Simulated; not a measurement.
# Li2MgZrO4: one candidate structure, part 3 of 4

Aim: relax Li2MgZrO4 from this start, YBi2ClO4 type (P4/mmm, No. 123), and see where it ends.

DFT PBE, scalar-relativistic, plane waves, PAW. The steps go on from the part before.

### Step 4. Coarse relaxation

input.yaml reads:

```yaml
crystal:
  lattice:
    - [3.67858176, 0.0, 0.0]
    - [0.0, 3.67858176, 0.0]
    - [0.0, 0.0, 5.6915885982]
  atoms:
    - { symbol: Li, position: [0.5, 0.5, 0.7613238131] }
    - { symbol: Li, position: [0.5, 0.5, 0.2386761869] }
    - { symbol: Mg, position: [0.0, 0.0, 0.0] }
    - { symbol: Zr, position: [0.0, 0.0, 0.5] }
    - { symbol: O, position: [0.5, 0.0, 0.7348200206] }
    - { symbol: O, position: [0.0, 0.5, 0.7348200206] }
    - { symbol: O, position: [0.5, 0.0, 0.2651799794] }
    - { symbol: O, position: [0.0, 0.5, 0.2651799794] }
basis:
  ecutwfc: 420
kpoints:
  mp_grid: { grid: [6, 6, 4] }
hamiltonian:
  xc: pbe
scf:
  occupations: { method: gaussian, width: 0.1 }
  lower_state_search: "off"
output:
  forces: true
  stress: true
  eigenvalues: true
relax:
  adjacent_minimum: "off"
  f_tol: 0.04
  max_steps: 70
  cell: { stress_tol: 0.4 }
```

Command:

```
dft run input.yaml --threads 1 --pin off --max-ram 2560MiB --backend cpu --events-out ev --progress --plain --runs-dir out
```

What it wrote:

```text
Warning: RAYON_NUM_THREADS=1 ignored (pool sized by the plan → 1); use --threads N
Engine: dft, aarch64-unknown-linux-gnu
Pseudopotentials: kind: paw
Pseudopotential: Li, paw, valence charge 3, recommended cutoff 420 eV (normal), Li.paw
Pseudopotential: Mg, paw, valence charge 10, recommended cutoff 420 eV (normal), Mg.paw
Pseudopotential: Zr, paw, valence charge 12, recommended cutoff 420 eV (normal), Zr.paw
Pseudopotential: O, paw, valence charge 6, recommended cutoff 420 eV (normal), O.paw
Functional definition: PBE
  parameter kappa = 0.804
  parameter beta = 0.06672455060314922
  exchange = pbe_x(kappa = kappa, mu = beta*pi^2/3)
  correlation = pbe_c(beta = beta)
Crystal: 8 atoms, lattice volume = 77.018 Å³
Basis set: ecut = 420 eV, 1523 PW (Γ), exchange–correlation on 50×50×80 points (8 copies of the dense FFT grid, shifted against one another)
Bands: 34, of which v1, the nominal top of the filled ones, is band 26 counted from 1 (25 counted from 0)
Symmetry: 16 space group operations
Space group: P4/mmm (ITA 123), of the structure as read, at distance tolerance 4.3e-5 Å
k-points: 30 of 144
Non-local potential: Li, projectors of the file, l = 0: 3, l = 1: 2, l = 2: 1
Non-local potential: Mg, projectors of the file, l = 0: 3, l = 1: 2, l = 2: 1
Non-local potential: Zr, projectors of the file, l = 0: 3, l = 1: 2, l = 2: 2, l = 3: 2
Non-local potential: O, projectors of the file, l = 0: 2, l = 1: 2, l = 2: 1
PAW form: soft (Blöchl's): semilocal exchange-correlation on the pseudo side does not see the compensation charge
PAW one-centre angular grid: Li, 110 points (default); XC on 64 Gauss nodes
PAW one-centre angular grid: Mg, 110 points (default); XC on 64 Gauss nodes
PAW one-centre angular grid: Zr, 590 points (default); XC on 64 Gauss nodes
PAW one-centre angular grid: O, 110 points (default); XC on 64 Gauss nodes
Initial density: superposition of atomic densities (neutral atoms: chi_scale 0, normalization atom), corrected by the library's trained network
Initial wavefunctions: pseudopotential atomic-orbital guess
Functional: x = pbe(κ = 0.804, μ = 0.2195149727645171), c = pbe(β = 0.06672455060314922)
SCF iter   1: F=—  HF=-8795.281399 eV  |F-HF|=—  |Δ(HF+E_count)|=         —  Δρ=3.77e-3  dr2=1.87e-2  ethr=1.77e-3  ⟨swp⟩=5.6  Hψ=4328  notcnv=0  defer=9
preconditioner: auto → Resta (q_TF=auto, 2.555 Å⁻¹)  ε∞=5.1  [insulator: Δε(μ)=1.794 eV  Ē_g=11.867 eV  σ=0.100 eV  W_gap=1.00  n_scr=20 (ndim 8)  ℏωp=23.9 eV  f_vac=0.015  D(μ)=0.00/eV (n_scr^D=0)  ε∞_Penn≈5.1]
SCF iter   2: F=—  HF=-8795.278094 eV  |F-HF|=—  |Δ(HF+E_count)|=   3.31e-3  Δρ=1.63e-3  dr2=2.55e-3  ethr=3.59e-5  ⟨swp⟩=2.5  Hψ=1878  notcnv=0  defer=12
SCF iter   3: F=—  HF=-8795.278099 eV  |F-HF|=—  |Δ(HF+E_count)|=   5.32e-6  Δρ=7.79e-4  dr2=8.44e-4  ethr=4.90e-6  ⟨swp⟩=2.4  Hψ=1354  notcnv=0  defer=12
SCF iter   4: F=—  HF=-8795.278212 eV  |F-HF|=—  |Δ(HF+E_count)|=   1.13e-4  Δρ=2.22e-4  dr2=8.96e-5  ethr=1.62e-6  ⟨swp⟩=2.1  Hψ=1246  notcnv=0  defer=12
SCF iter   5: F=—  HF=-8795.277578 eV  |F-HF|=—  |Δ(HF+E_count)|=   6.34e-4  Δρ=6.51e-5  dr2=2.47e-6  ethr=1.72e-7  ⟨swp⟩=2.0  Hψ=1594  notcnv=0  defer=12
SCF iter   6: F=—  HF=-8795.277580 eV  |F-HF|=—  |Δ(HF+E_count)|=   1.75e-6  Δρ=2.04e-5  dr2=3.21e-7  ethr=4.75e-9  ⟨swp⟩=2.0  Hψ=1627  notcnv=0  defer=12
SCF iter   7: F=-8795.277580 eV  HF=-8795.277580 eV  |F-HF|=2.08e-8  |Δ(HF+E_count)|=   2.49e-7  Δρ=5.28e-6  dr2=2.87e-8  ethr=1.92e-10  ⟨swp⟩=8.1  Hψ=4290  notcnv=0
SCF 1 converged in 7 iterations: F = -8795.277580 eV  dr2 = 2.87e-8
relax step   1: F+E_penalty+E_count = -8795.27758006 eV  Δ(F+E_penalty+E_count) = +0.000e0 eV  max|allowed force component| = 6.991e-3 eV/Å  Δτ_max = 0.0000 Å  P = +0.057 GPa  Ω = 77.018 Å³  (7 SCF iters, dr2 threshold 1.00e-7 eV, accepted)
Initial density: handed on by an earlier stage of this run
Initial wavefunctions: pseudopotential atomic-orbital guess (no wavefunctions were taken with the density)
iter 1 solved again at ethr=1.33e-8 eV; its pass at ethr=3.10e-3 eV (dr2=6.91e-6 eV) is discarded
SCF iter   1: F=—  HF=-8795.278233 eV  |F-HF|=—  |Δ(HF+E_count)|=         —  Δρ=1.51e-5  dr2=1.15e-7  ethr=1.33e-8  ⟨swp⟩=3.2  Hψ=7233  notcnv=0
preconditioner: auto → Resta (q_TF=auto, 2.555 Å⁻¹)  ε∞=5.1  [insulator: Δε(μ)=1.736 eV  Ē_g=11.821 eV  σ=0.100 eV  W_gap=1.00  n_scr=20 (ndim 8)  ℏωp=23.9 eV  f_vac=0.020  D(μ)=0.00/eV (n_scr^D=0)  ε∞_Penn≈5.1]
SCF iter   2: F=—  HF=-8795.277580 eV  |F-HF|=—  |Δ(HF+E_count)|=   6.53e-4  Δρ=9.15e-6  dr2=4.44e-8  ethr=2.22e-10  ⟨swp⟩=3.0  Hψ=2013  notcnv=0
SCF iter   3: F=—  HF=-8795.277580 eV  |F-HF|=—  |Δ(HF+E_count)|=   5.61e-9  Δρ=4.73e-6  dr2=1.32e-8  ethr=8.54e-11  ⟨swp⟩=2.2  Hψ=1490  notcnv=0
SCF iter   4: F=-8795.277580 eV  HF=-8795.277580 eV  |F-HF|=2.27e-9  |Δ(HF+E_count)|=   1.54e-8  Δρ=1.79e-6  dr2=2.96e-9  ethr=9.85e-12  ⟨swp⟩=4.6  Hψ=3450  notcnv=0
SCF 2 converged in 4 iterations: F = -8795.277580 eV  dr2 = 2.96e-9
relax step   2: F+E_penalty+E_count = -8795.27758007 eV  Δ(F+E_penalty+E_count) = -9.011e-9 eV  max|allowed force component| = 6.976e-3 eV/Å  Δτ_max = 0.0000 Å  P = +0.057 GPa  Ω = 77.018 Å³  stress off target by 2.22e-1 GPa  SCF on the basis re-selected at this cell (its energy is not comparable with the rows above)  (4 SCF iters)
basis re-selected at this cell: Δ(F+E_penalty+E_count) = -9.011e-9 eV, ΔP = +0.000 GPa vs the last step (what re-selecting the basis moved, of the pressure what is left beyond the Pulay correction that the steps carried, after the strain that the cell walked since its last selection, with what the two solves' SCF thresholds leave and, on support functions, any second-order correction that the steps lacked; it is no measure of the basis error at this ecutwfc). This SCF's stress stands 2.22e-1 GPa from its target on what of the cell is left free (relax.cell.stress_tol is 4.00e-1 GPa) and its largest allowed force component is 6.98e-3 eV/Å (relax.f_tol is 4.00e-2 eV/Å): within both
SCF converged after 4 iterations
Free energy (F): -8795.277580 eV
Harris-Foulkes:  -8795.277580 eV  (|F-HF|=2.27e-9)
Internal energy: -8795.277580 eV  (E = F + TS)
E sigma→0 (E₀):  -8795.277580 eV
Fermi energy:    10.079962 eV
--- Per-component energies (eV) ---
  E_band       = -562.829783
  E_kinetic    = 1163.221615
  E_local      = -3469.931953  (includes V_loc(G=0)·N_el)
  E_nonlocal   = 296.865057
  E_hartree    = 1181.893589
  E_xc         = -513.688981
  E_vxc        = -641.154051  (∫ρ·V_xc dr)
  E_paw        = -3919.883474  (= ΣΔE_a)
  E_vpaw       = -275.627538  (= ΣTr[D̂ρ^β])
  E_aug_tail   = 0.009768  (compensation charges beyond the density's cutoff)
  E_ewald      = -3533.763199
  E_smearing   = -0.000000  (= −TS)
  E_closure    = 0.000000  (closes the sum)
  Σ components = -8795.277580   (vs F -8795.277580, Δ=0.00e0)
--- Forces (eV/Å), atoms counted from 1 ---
  atom   1  Li     0.00000000     0.00000000     0.00687406
  atom   2  Li    -0.00000000     0.00000000    -0.00687406
  atom   3  Mg    -0.00000000     0.00000000     0.00000000
  atom   4  Zr     0.00000000     0.00000000     0.00000000
  atom   5  O     -0.00000000     0.00000000    -0.00697570
  atom   6  O     -0.00000000     0.00000000    -0.00697570
  atom   7  O      0.00000000     0.00000000     0.00697570
  atom   8  O      0.00000000     0.00000000     0.00697570
  max |Σ_I F_I| component: 8.67e-19 eV/Å
--- Stress (GPa, compression-positive) ---
        0.196933       0.000000       0.000000
        0.000000       0.196933       0.000000
        0.000000       0.000000      -0.221717
  P = ⅓ Tr σ = 0.0574 GPa (0.574 kbar)
--- Band table (eV; the first three rows and the last of 30) ---
  k-point 0: bands = ["-66.1465", "-39.8156", "-34.0112", "-33.9950", "-32.9333", "-32.8842", "-32.8842", "-18.0298", "-17.6982", "-17.6982", "-8.7988", "-7.7004", "-7.3422", "-6.7026", "3.1896", "4.1964", "4.1964", "4.9993", "4.9993", "5.2847", "7.4823", "8.0873", "8.0873", "8.2177", "8.2177", "8.5923", "10.9480", "12.1466", "12.6095", "15.2080", "15.8110", "15.8110", "16.7096", "17.8561"]
  k-point 1: bands = ["-66.1465", "-39.8157", "-34.0095", "-33.9968", "-32.9328", "-32.8842", "-32.8842", "-18.0332", "-17.6982", "-17.6982", "-8.7059", "-7.8149", "-7.2923", "-6.7640", "3.6289", "4.0960", "4.0960", "5.1392", "5.1392", "5.5493", "6.5150", "8.0263", "8.0263", "8.1611", "8.2636", "8.2636", "11.2771", "12.1504", "13.3643", "15.4570", "15.5523", "15.5523", "16.3099", "17.5503"]
  k-point 2: bands = ["-66.1465", "-39.8158", "-34.0069", "-33.9993", "-32.9323", "-32.8842", "-32.8842", "-18.0366", "-17.6982", "-17.6982", "-8.5817", "-7.9603", "-7.2274", "-6.8403", "4.0165", "4.0165", "4.5747", "5.1822", "5.2597", "5.2597", "5.9171", "7.6414", "7.9752", "7.9752", "8.2981", "8.2981", "11.5028", "12.1542", "14.3474", "15.3329", "15.3329", "15.6321", "15.6921", "17.3456"]
  k-point 29: bands = ["-66.1463", "-39.7942", "-34.0012", "-33.9942", "-32.9316", "-32.8874", "-32.8874", "-17.9592", "-17.9592", "-17.8958", "-7.8873", "-7.8873", "-7.4682", "-7.4682", "3.5725", "4.3584", "4.3955", "5.4883", "6.2971", "6.2971", "6.7173", "6.7173", "7.4631", "8.5501", "9.0315", "9.1449", "12.0832", "12.3408", "13.8516", "13.8516", "14.6622", "15.1845", "15.9585", "18.7579"]
--- Relaxed structure (1 steps of the walk, 1 accepted, 1 SCFs on fresh bases) ---
  F+E_penalty+E_count = -8795.27758007 eV   max|allowed force component| = 6.976e-3 eV/Å   (the final SCF, on the basis selected at the relaxed cell)
  cell:  # Å, volume = 77.0184 Å³
    - [3.67858176, 0.0, 0.0]
    - [0.0, 3.67858176, 0.0]
    - [0.0, 0.0, 5.6915885982]
  atoms:
    - { symbol: Li, position: [0.4999999999999999, 0.4999999999999999, 0.7613238131] }
    - { symbol: Li, position: [0.4999999999999999, 0.4999999999999999, 0.23867618689999998] }
    - { symbol: Mg, position: [0.0, 0.0, 0.0] }
    - { symbol: Zr, position: [0.0, 0.0, 0.5] }
    - { symbol: O, position: [0.4999999999999999, 0.0, 0.7348200206] }
    - { symbol: O, position: [0.0, 0.4999999999999999, 0.7348200206] }
    - { symbol: O, position: [0.4999999999999999, 0.0, 0.2651799794] }
    - { symbol: O, position: [0.0, 0.4999999999999999, 0.2651799794] }
```

Wall time 17 s (1 thread of Arm Neoverse N1, shared host); peak memory 0.38 GiB.

The steps of the relaxation:

```csv
step,energy from step 1 (eV/cell),largest force component (eV/Å),pressure (GPa),volume (Å³)
1,0.0000,0.0070,0.06,77.02
2,0.0000,0.0070,0.06,77.02
```

Step 1 is the start. Step 2 repeats the geometry before it on a plane-wave basis chosen anew for that cell, so its energy need not be comparable with the rows above.

|  | before | after | change |
| --- | --- | --- | --- |
| a (Å) | 3.679 | 3.679 | 0.0 % |
| b (Å) | 3.679 | 3.679 | 0.0 % |
| c (Å) | 5.692 | 5.692 | 0.0 % |
| volume (Å³/atom) | 9.63 | 9.63 | 0.0 % |
| shortest distance (Å) | 1.845 | 1.845 | 0.0 % |
| space group (0.01 Å) | P4/mmm | P4/mmm | same |

Forces and stress were held to the start's 16 operations: a distortion of lower symmetry was not tested.

(Part 3 of 4 ends here.)
